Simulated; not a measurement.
# LiBeF3: what a guessed cell relaxes into, part 2 of 2

The task: take a trial cell of LiBeF3 to zero force and stress.

DFT PBE, scalar-relativistic, plane waves, PAW. Earlier steps stand in the parts before.

### Step 4. Final relaxation

The end of the coarse run is made exact in the group found at a tolerance of 0.06 Å and reduced to its primitive cell.

Contents of input.yaml:

```yaml
crystal:
  lattice:
    - [3.5450007655, 0.0, 0.0]
    - [0.0, 3.5450007655, 0.0]
    - [0.0, 0.0, 3.5450007655]
  atoms:
    - { symbol: Li, position: [0.5, 0.5, 0.5] }
    - { symbol: Be, position: [0.0, 0.0, 0.0] }
    - { symbol: F, position: [0.0, 0.5, 0.5] }
    - { symbol: F, position: [0.5, 0.0, 0.5] }
    - { symbol: F, position: [0.5, 0.5, 0.0] }
basis:
  ecutwfc: 420
kpoints:
  mp_grid: { grid: [8, 8, 8] }
hamiltonian:
  xc: pbe
scf:
  occupations: { method: gaussian, width: 0.02 }
output:
  forces: true
  stress: true
  eigenvalues: true
relax:
  adjacent_minimum: "off"
  f_tol: 0.01
  max_steps: 80
  cell: { stress_tol: 0.05 }
```

Started as:

```bash
> dft run input.yaml --threads 1 --pin off --max-ram 2048MiB --backend cpu --events-out ev --progress --plain --runs-dir out
```

Standard output:

```text
Warning: RAYON_NUM_THREADS=1 ignored (pool sized by the plan → 1); use --threads N
Engine: dft, aarch64-unknown-linux-gnu
Pseudopotentials: kind: paw
Pseudopotential: Li, paw, valence charge 3, recommended cutoff 420 eV (normal), Li.paw
Pseudopotential: Be, paw, valence charge 2, recommended cutoff 420 eV (normal), Be.paw
Pseudopotential: F, paw, valence charge 7, recommended cutoff 420 eV (normal), F.paw
Functional definition: PBE
  parameter kappa = 0.804
  parameter beta = 0.06672455060314922
  exchange = pbe_x(kappa = kappa, mu = beta*pi^2/3)
  correlation = pbe_c(beta = beta)
Crystal: 5 atoms, lattice volume = 44.550 Å³
Basis set: ecut = 420 eV, 895 PW (Γ), exchange–correlation on 48×48×48 points (8 copies of the dense FFT grid, shifted against one another)
Bands: 18, of which v1, the nominal top of the filled ones, is band 13 counted from 1 (12 counted from 0)
Symmetry: 48 space group operations
Space group: Pm-3m (ITA 221), of the structure as read, at distance tolerance 3.5e-5 Å
k-points: 35 of 512
Non-local potential: Li, projectors of the file, l = 0: 3, l = 1: 2, l = 2: 1
Non-local potential: Be, projectors of the file, l = 0: 2, l = 1: 2, l = 2: 1
Non-local potential: F, projectors of the file, l = 0: 2, l = 1: 2, l = 2: 1
PAW form: soft (Blöchl's): semilocal exchange-correlation on the pseudo side does not see the compensation charge
PAW one-centre angular grid: Li, 110 points (default); XC on 64 Gauss nodes
PAW one-centre angular grid: Be, 110 points (default); XC on 64 Gauss nodes
PAW one-centre angular grid: F, 110 points (default); XC on 64 Gauss nodes
Initial density: superposition of atomic densities (neutral atoms: chi_scale 0, normalization atom), corrected by the library's trained network
Initial wavefunctions: pseudopotential atomic-orbital guess
Functional: x = pbe(κ = 0.804, μ = 0.2195149727645171), c = pbe(β = 0.06672455060314922)
SCF iter   1: F=—  HF=-2723.004505 eV  |F-HF|=—  |Δ(HF+E_count)|=         —  Δρ=3.61e-3  dr2=6.00e-3  ethr=1.77e-3  ⟨swp⟩=6.1  Hψ=3223  notcnv=0
preconditioner: auto → none  [insulator: Δε(μ)=1.634 eV  Ē_g=15.061 eV  σ=0.020 eV  W_gap=1.00  n_scr=6 (ndim 8)  ℏωp=27.3 eV  f_vac=0.001  D(μ)=0.00/eV (n_scr^D=0)  ε∞_Penn≈4.3]
SCF iter   2: F=—  HF=-2723.002154 eV  |F-HF|=—  |Δ(HF+E_count)|=   2.35e-3  Δρ=1.29e-3  dr2=6.64e-4  ethr=2.31e-5  ⟨swp⟩=2.8  Hψ=1343  notcnv=0  defer=35
SCF iter   3: F=—  HF=-2723.001994 eV  |F-HF|=—  |Δ(HF+E_count)|=   1.60e-4  Δρ=3.78e-4  dr2=5.94e-5  ethr=2.55e-6  ⟨swp⟩=2.0  Hψ=1190  notcnv=0  defer=35
SCF iter   4: F=—  HF=-2723.003313 eV  |F-HF|=—  |Δ(HF+E_count)|=   1.32e-3  Δρ=8.96e-5  dr2=2.03e-6  ethr=2.29e-7  ⟨swp⟩=2.0  Hψ=937  notcnv=0  defer=35
iter 5 did not close the SCF: its close was put off for the readings that it lacked (scf_convergence_deferred on its scf_iter line)
SCF iter   5: F=-2723.003314 eV  HF=-2723.003314 eV  |F-HF|=8.88e-9  |Δ(HF+E_count)|=   1.63e-6  Δρ=8.23e-6  dr2=2.14e-8  ethr=7.80e-9  ⟨swp⟩=2.6  Hψ=1076  notcnv=0  defer=35
SCF iter   6: F=-2723.003314 eV  HF=-2723.003314 eV  |F-HF|=3.77e-11  |Δ(HF+E_count)|=   1.51e-8  Δρ=1.37e-6  dr2=5.82e-10  ethr=8.24e-11  ⟨swp⟩=5.0  Hψ=2312  notcnv=0
SCF 1 converged in 6 iterations: F = -2723.003314 eV  dr2 = 5.82e-10
relax step   1: F+E_penalty+E_count = -2723.00331439 eV  Δ(F+E_penalty+E_count) = +0.000e0 eV  max|allowed force component| = 2.303e-29 eV/Å  Δτ_max = 0.0000 Å  P = -0.312 GPa  Ω = 44.550 Å³  (6 SCF iters, dr2 threshold 1.00e-7 eV, accepted)
Crystal: 5 atoms, lattice volume = 44.483 Å³
Initial density: handed on by an earlier stage of this run
Initial wavefunctions: those handed on with the density
iter 1 solved again at ethr=6.05e-8 eV; its pass at ethr=3.10e-3 eV (dr2=1.57e-5 eV) is discarded
SCF iter   1: F=—  HF=-2723.002526 eV  |F-HF|=—  |Δ(HF+E_count)|=         —  Δρ=1.84e-4  dr2=1.33e-5  ethr=6.05e-8  ⟨swp⟩=2.5  Hψ=3177  notcnv=0
preconditioner: auto → none  [insulator: Δε(μ)=1.597 eV  Ē_g=15.039 eV  σ=0.020 eV  W_gap=1.00  n_scr=6 (ndim 8)  ℏωp=27.3 eV  f_vac=0.001  D(μ)=0.00/eV (n_scr^D=0)  ε∞_Penn≈4.3]
SCF iter   2: F=—  HF=-2723.003774 eV  |F-HF|=—  |Δ(HF+E_count)|=   1.25e-3  Δρ=5.77e-5  dr2=1.19e-6  ethr=5.11e-8  ⟨swp⟩=2.0  Hψ=1072  notcnv=0
iter 3 did not close the SCF: its close was put off for the readings that it lacked (scf_convergence_deferred on its scf_iter line)
SCF iter   3: F=-2723.003774 eV  HF=-2723.003774 eV  |F-HF|=4.17e-9  |Δ(HF+E_count)|=   2.15e-7  Δρ=1.24e-5  dr2=3.37e-8  ethr=4.56e-9  ⟨swp⟩=2.9  Hψ=1144  notcnv=0
iter 4 did not close the SCF: its close was put off for the readings that it lacked (scf_convergence_deferred on its scf_iter line)
SCF iter   4: F=-2723.003774 eV  HF=-2723.003774 eV  |F-HF|=3.85e-9  |Δ(HF+E_count)|=   9.23e-9  Δρ=4.50e-6  dr2=6.21e-9  ethr=1.30e-10  ⟨swp⟩=2.1  Hψ=1005  notcnv=0
iter 5 did not close the SCF: its close was put off for the readings that it lacked (scf_convergence_deferred on its scf_iter line)
SCF iter   5: F=-2723.003774 eV  HF=-2723.003774 eV  |F-HF|=1.82e-11  |Δ(HF+E_count)|=  7.13e-10  Δρ=6.76e-7  dr2=1.89e-10  ethr=2.39e-11  ⟨swp⟩=2.3  Hψ=980  notcnv=0
SCF iter   6: F=-2723.003774 eV  HF=-2723.003774 eV  |F-HF|=1.82e-12  |Δ(HF+E_count)|=  2.27e-11  Δρ=6.83e-8  dr2=1.20e-12  ethr=1.00e-12  ⟨swp⟩=1.0  Hψ=1890  notcnv=0
SCF 2 converged in 6 iterations: F = -2723.003774 eV  dr2 = 1.20e-12
relax step   2: F+E_penalty+E_count = -2723.00377419 eV  Δ(F+E_penalty+E_count) = -4.598e-4 eV  max|allowed force component| = 8.960e-30 eV/Å  Δτ_max = 0.0000 Å  P = -0.159 GPa  Ω = 44.483 Å³  energy of the carried Pulay correction = +3.614e-4 eV  (6 SCF iters, dr2 threshold 2.44e-7 eV, accepted)
Crystal: 5 atoms, lattice volume = 44.414 Å³
iter 1 solved again at ethr=6.49e-8 eV; its pass at ethr=3.10e-3 eV (dr2=1.69e-5 eV) is discarded
SCF iter   1: F=—  HF=-2723.002949 eV  |F-HF|=—  |Δ(HF+E_count)|=         —  Δρ=1.92e-4  dr2=1.43e-5  ethr=6.49e-8  ⟨swp⟩=2.5  Hψ=3191  notcnv=0
preconditioner: auto → none  [insulator: Δε(μ)=1.602 eV  Ē_g=15.052 eV  σ=0.020 eV  W_gap=1.00  n_scr=6 (ndim 8)  ℏωp=27.3 eV  f_vac=0.001  D(μ)=0.00/eV (n_scr^D=0)  ε∞_Penn≈4.3]
SCF iter   2: F=—  HF=-2723.004181 eV  |F-HF|=—  |Δ(HF+E_count)|=   1.23e-3  Δρ=5.93e-5  dr2=1.26e-6  ethr=5.48e-8  ⟨swp⟩=2.0  Hψ=1072  notcnv=0
iter 3 did not close the SCF: its close was put off for the readings that it lacked (scf_convergence_deferred on its scf_iter line)
SCF iter   3: F=-2723.004181 eV  HF=-2723.004181 eV  |F-HF|=4.50e-9  |Δ(HF+E_count)|=   2.32e-7  Δρ=1.27e-5  dr2=3.58e-8  ethr=4.86e-9  ⟨swp⟩=2.9  Hψ=1140  notcnv=0
iter 4 did not close the SCF: its close was put off for the readings that it lacked (scf_convergence_deferred on its scf_iter line)
SCF iter   4: F=-2723.004181 eV  HF=-2723.004181 eV  |F-HF|=4.12e-9  |Δ(HF+E_count)|=   1.00e-8  Δρ=4.61e-6  dr2=6.38e-9  ethr=1.38e-10  ⟨swp⟩=2.1  Hψ=995  notcnv=0
iter 5 did not close the SCF: its close was put off for the readings that it lacked (scf_convergence_deferred on its scf_iter line)
SCF iter   5: F=-2723.004181 eV  HF=-2723.004181 eV  |F-HF|=2.27e-11  |Δ(HF+E_count)|=  8.73e-10  Δρ=7.07e-7  dr2=2.04e-10  ethr=2.45e-11  ⟨swp⟩=2.3  Hψ=975  notcnv=0
SCF iter   6: F=-2723.004181 eV  HF=-2723.004181 eV  |F-HF|=9.09e-13  |Δ(HF+E_count)|=  2.36e-11  Δρ=7.52e-8  dr2=1.47e-12  ethr=1.00e-12  ⟨swp⟩=1.0  Hψ=1887  notcnv=0
SCF 3 converged in 6 iterations: F = -2723.004181 eV  dr2 = 1.47e-12
relax step   3: F+E_penalty+E_count = -2723.00418052 eV  Δ(F+E_penalty+E_count) = -4.063e-4 eV  max|allowed force component| = 1.001e-29 eV/Å  Δτ_max = 0.0000 Å  P = +0.001 GPa  Ω = 44.414 Å³  energy of the carried Pulay correction = +7.337e-4 eV  (6 SCF iters, dr2 threshold 6.29e-8 eV, accepted)
Initial wavefunctions: pseudopotential atomic-orbital guess (no wavefunctions were taken with the density)
iter 1 solved again at ethr=5.71e-7 eV; its pass at ethr=3.10e-3 eV (dr2=1.49e-4 eV) is discarded
SCF iter   1: F=—  HF=-2723.002371 eV  |F-HF|=—  |Δ(HF+E_count)|=         —  Δρ=4.66e-5  dr2=2.94e-7  ethr=5.71e-7  ⟨swp⟩=2.0  Hψ=4416  notcnv=0
eigensolver tolerance schedule: the retry pair's looser diagonalisation over-reported the residual by 504.15 of it (diagonalisation noise at 0.10 of the residual, at the tolerance the schedule requests for it); recorded, not acted on — ethr = c·dr2/N_el stays at c = 1.0e-1
preconditioner: auto → none  [insulator: Δε(μ)=1.599 eV  Ē_g=15.049 eV  σ=0.020 eV  W_gap=1.00  n_scr=6 (ndim 8)  ℏωp=27.3 eV  f_vac=0.001  D(μ)=0.00/eV (n_scr^D=0)  ε∞_Penn≈4.3]
SCF iter   2: F=—  HF=-2723.003607 eV  |F-HF|=—  |Δ(HF+E_count)|=   1.24e-3  Δρ=2.21e-5  dr2=1.03e-7  ethr=1.13e-9  ⟨swp⟩=2.0  Hψ=1085  notcnv=0
SCF iter   3: F=—  HF=-2723.003607 eV  |F-HF|=—  |Δ(HF+E_count)|=   1.47e-9  Δρ=1.32e-5  dr2=2.84e-8  ethr=3.96e-10  ⟨swp⟩=1.9  Hψ=1017  notcnv=0
SCF iter   4: F=—  HF=-2723.003607 eV  |F-HF|=—  |Δ(HF+E_count)|=   1.41e-8  Δρ=3.75e-6  dr2=3.74e-9  ethr=1.09e-10  ⟨swp⟩=2.0  Hψ=1061  notcnv=0
SCF iter   5: F=—  HF=-2723.003607 eV  |F-HF|=—  |Δ(HF+E_count)|=  4.92e-10  Δρ=2.03e-6  dr2=1.04e-9  ethr=1.44e-11  ⟨swp⟩=2.0  Hψ=665  notcnv=0
SCF iter   6: F=—  HF=-2723.003607 eV  |F-HF|=—  |Δ(HF+E_count)|=  5.00e-12  Δρ=6.50e-7  dr2=9.54e-11  ethr=3.98e-12  ⟨swp⟩=2.1  Hψ=916  notcnv=0
SCF iter   7: F=-2723.003607 eV  HF=-2723.003607 eV  |F-HF|=4.55e-13  |Δ(HF+E_count)|=  2.59e-11  Δρ=2.80e-7  dr2=1.74e-11  ethr=1.00e-12  ⟨swp⟩=3.2  Hψ=1687  notcnv=0
SCF 4 converged in 7 iterations: F = -2723.003607 eV  dr2 = 1.74e-11
relax step   4: F+E_penalty+E_count = -2723.00360726 eV  Δ(F+E_penalty+E_count) = +5.733e-4 eV  max|allowed force component| = 1.039e-29 eV/Å  Δτ_max = 0.0000 Å  P = -0.033 GPa  Ω = 44.414 Å³  stress off target by 3.25e-2 GPa  SCF on the basis re-selected at this cell (its energy is not comparable with the rows above)  (7 SCF iters)
basis re-selected at this cell: Δ(F+E_penalty+E_count) = +5.733e-4 eV, ΔP = -0.033 GPa vs the last step (what re-selecting the basis moved, of the pressure what is left beyond the Pulay correction that the steps carried, after the strain that the cell walked since its last selection, with what the two solves' SCF thresholds leave and, on support functions, any second-order correction that the steps lacked; it is no measure of the basis error at this ecutwfc). This SCF's stress stands 3.25e-2 GPa from its target on what of the cell is left free (relax.cell.stress_tol is 5.00e-2 GPa) and its largest allowed force component is 1.04e-29 eV/Å (relax.f_tol is 1.00e-2 eV/Å): within both
SCF converged after 7 iterations
Free energy (F): -2723.003607 eV
Harris-Foulkes:  -2723.003607 eV  (|F-HF|=4.55e-13)
Internal energy: -2723.003607 eV  (E = F + TS)
E sigma→0 (E₀):  -2723.003607 eV
Fermi energy:    3.232185 eV
--- Per-component energies (eV) ---
  E_band       = -170.376968
  E_kinetic    = 658.324630
  E_local      = -1946.446447  (includes V_loc(G=0)·N_el)
  E_nonlocal   = 190.405864
  E_hartree    = 739.395723
  E_xc         = -268.533305
  E_vxc        = -339.916061  (∫ρ·V_xc dr)
  E_paw        = -681.416232  (= ΣΔE_a)
  E_vpaw       = -211.542795  (= ΣTr[D̂ρ^β])
  E_aug_tail   = 0.006318  (compensation charges beyond the density's cutoff)
  E_ewald      = -1414.740158
  E_smearing   = -0.000000  (= −TS)
  E_closure    = 0.000000  (closes the sum)
  Σ components = -2723.003607   (vs F -2723.003607, Δ=0.00e0)
--- Forces (eV/Å), atoms counted from 1 ---
  atom   1  Li     0.00000000     0.00000000     0.00000000
  atom   2  Be    -0.00000000    -0.00000000    -0.00000000
  atom   3  F      0.00000000    -0.00000000     0.00000000
  atom   4  F      0.00000000    -0.00000000     0.00000000
  atom   5  F      0.00000000     0.00000000     0.00000000
  max |Σ_I F_I| component: 2.17e-29 eV/Å
--- Stress (GPa, compression-positive) ---
       -0.032535      -0.000000      -0.000000
       -0.000000      -0.032535       0.000000
       -0.000000       0.000000      -0.032535
  P = ⅓ Tr σ = -0.0325 GPa (-0.325 kbar)
--- Band table (eV; the first three rows and the last of 35) ---
  k-point 0: bands = ["-37.3675", "-18.6014", "-17.2168", "-17.2168", "-1.3514", "-1.3514", "-1.3514", "1.4430", "1.4430", "1.4430", "2.0790", "2.0790", "2.0790", "4.0316", "11.2955", "11.2955", "11.2955", "16.2451"]
  k-point 1: bands = ["-37.3662", "-18.5613", "-17.2811", "-17.2128", "-1.2869", "-1.2673", "-1.2673", "1.3803", "1.3907", "1.3907", "1.7911", "2.0347", "2.0347", "4.4670", "10.8150", "11.1717", "11.1717", "16.5049"]
  k-point 2: bands = ["-37.3631", "-18.4449", "-17.4550", "-17.2032", "-1.1433", "-1.0318", "-1.0318", "1.1899", "1.1899", "1.2325", "1.3444", "1.9693", "1.9693", "5.3613", "9.8053", "10.8899", "10.8899", "17.1719"]
  k-point 34: bands = ["-37.3419", "-17.7448", "-17.7448", "-17.7448", "-1.5425", "-1.5425", "-1.5425", "-1.0476", "2.2167", "2.2167", "2.4325", "2.4325", "2.4325", "5.6256", "10.6708", "10.6708", "10.6708", "17.2579"]
--- Relaxed structure (3 steps of the walk, 3 accepted, 1 SCFs on fresh bases) ---
  F+E_penalty+E_count = -2723.00360726 eV   max|allowed force component| = 1.039e-29 eV/Å   (the final SCF, on the basis selected at the relaxed cell)
  cell:  # Å, volume = 44.4143 Å³
    - [3.541393076826138, -5.617295671129437e-35, 8.024708101613482e-36]
    - [0.0, 3.541393076826138, 0.0]
    - [8.024708101613482e-36, 0.0, 3.541393076826138]
  atoms:
    - { symbol: Li, position: [0.5, 0.5, 0.5] }
    - { symbol: Be, position: [-1.2980726539227264e-36, -9.54985331192883e-38, -3.8906809781073996e-38] }
    - { symbol: F, position: [4.52733786732067e-37, 0.5, 0.5] }
    - { symbol: F, position: [0.5, 1.0610948098173145e-38, 0.5] }
    - { symbol: F, position: [0.5, 0.5, 3.1832844374194216e-38] }
```

Wall time 6.1 s (1 thread of Arm Neoverse V2, shared host); peak memory 0.31 GiB.

The steps of the relaxation:

| step | energy from step 1 (eV/cell) | largest force component (eV/Å) | pressure (GPa) | volume (Å³) |
| --- | --- | --- | --- | --- |
| 1 | 0.0000 | 0.0000 | -0.31 | 44.55 |
| 2 | -0.0005 | 0.0000 | -0.16 | 44.48 |
| 3 | -0.0009 | 0.0000 | 0.00 | 44.41 |
| 4 | -0.0003 | 0.0000 | -0.03 | 44.41 |

Step 1 is the start. Step 4 repeats the geometry before it on a plane-wave basis chosen anew for that cell, so its energy need not be comparable with the rows above.

|  | before | after | change |
| --- | --- | --- | --- |
| a (Å) | 3.545 | 3.541 | -0.1 % |
| b (Å) | 3.545 | 3.541 | -0.1 % |
| c (Å) | 3.545 | 3.541 | -0.1 % |
| volume (Å³/atom) | 8.91 | 8.88 | -0.3 % |
| shortest distance (Å) | 1.773 | 1.771 | -0.1 % |
| space group (0.01 Å) | Pm-3m | Pm-3m | same |

The run keeps the 48 symmetry operations of the start, so it could not have lowered the symmetry.

### Step 5. Results

What follows sums up all 2 parts. Changes of volume or cell count from the first structure of part 1.

```
                                                              quantity                                                                      value
                                symmetry at the end (tolerance 0.02 Å)                                                space group Pm-3m (No. 221)
                                                     conventional cell  a = 3.541 Å, b = 3.541 Å, c = 3.541 Å, α = 90.00°, β = 90.00°, γ = 90.00°
                                                                volume                                                               8.88 Å³/atom
energy over the elements (uncorrected; H, N, O, F and Cl as molecules)                                                              -1.75 eV/atom
                                                       gap on the mesh                                                                    1.60 eV
```

**Reading.** The space group Pm-3m (No. 221) is kept, and the volume per atom shrinks by 5.7 % from the first guess. A negative formation energy is needed for stability but isn't enough; other structures and compounds were not set against it here. No finished test with a distortion of lower symmetry is shown, so the end may be a saddle point.
